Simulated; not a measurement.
# SbS: the cost of one run

Computed with an electronic-structure code (DFT PBE, scalar-relativistic, plane waves, PAW, unless a step's input says otherwise).

### 1 The system as given

Symmetry: P-1, No. 2, triclinic system. The conventional cell has a = 3.869 Å, b = 5.008 Å, c = 10.362 Å, α = 83.91°, β = 87.94°, γ = 89.42°. Sb (site symmetry 1) is surrounded by 3 S at 2.42 to 2.89 Å. S (site symmetry 1) is surrounded by 3 Sb at 2.42 to 2.89 Å.

Coordinates:

```
Sb S
1.0
     3.86944    0.00000    0.00000
     0.05082    5.00763    0.00000
     0.37269    1.09611   10.29758
Sb S
2 2
Direct
  0.26907 0.80763 0.42131
  0.73093 0.19237 0.57869
  0.76149 0.42451 0.36166
  0.23851 0.57549 0.63834
```

The structure comes from the Materials Project (structure only).

### 2 A distortion that keeps the symmetry

What differs from the listed cell: strain xx, yy, zz, yz, xz, xy = -1.5, -2.3, -0.8, +6.0, +4.0, -1.0 %; atoms moved by 0.15 Å root mean square, at most 0.17 Å.

Input file input.yaml:

```yaml
crystal:
  lattice:
    - [3.8124431488, -0.0399713152, 0.153616768]
    - [-0.0016574275, 4.8908808675, 0.302475534]
    - [0.7646863025, 1.6846700437, 10.2920492275]
  atoms:
    - { symbol: Sb, position: [0.2914210702, 0.8007982961, 0.4075581817] }
    - { symbol: Sb, position: [0.7085789298, 0.1992017039, 0.5924418183] }
    - { symbol: S, position: [0.7642470012, 0.4340140854, 0.3498763447] }
    - { symbol: S, position: [0.2357529988, 0.5659859146, 0.6501236553] }
basis:
  ecutwfc: 420
kpoints:
  mp_grid: { grid: [12, 8, 4] }
hamiltonian:
  xc: pbe
scf:
  occupations: { method: gaussian, width: 0.1 }
output:
  forces: true
  stress: true
  eigenvalues: true
  populations: true
```

Launch:

```console
$ dft run input.yaml --threads 1 --pin off --max-ram 1331MiB --backend cpu --events-out ev --progress --plain --runs-dir out
```

**Question.** How long does this run take on 1 thread of an Arm CPU, shared host, and how much memory does it need?

About 81 s, with a peak of 0.86 GiB.
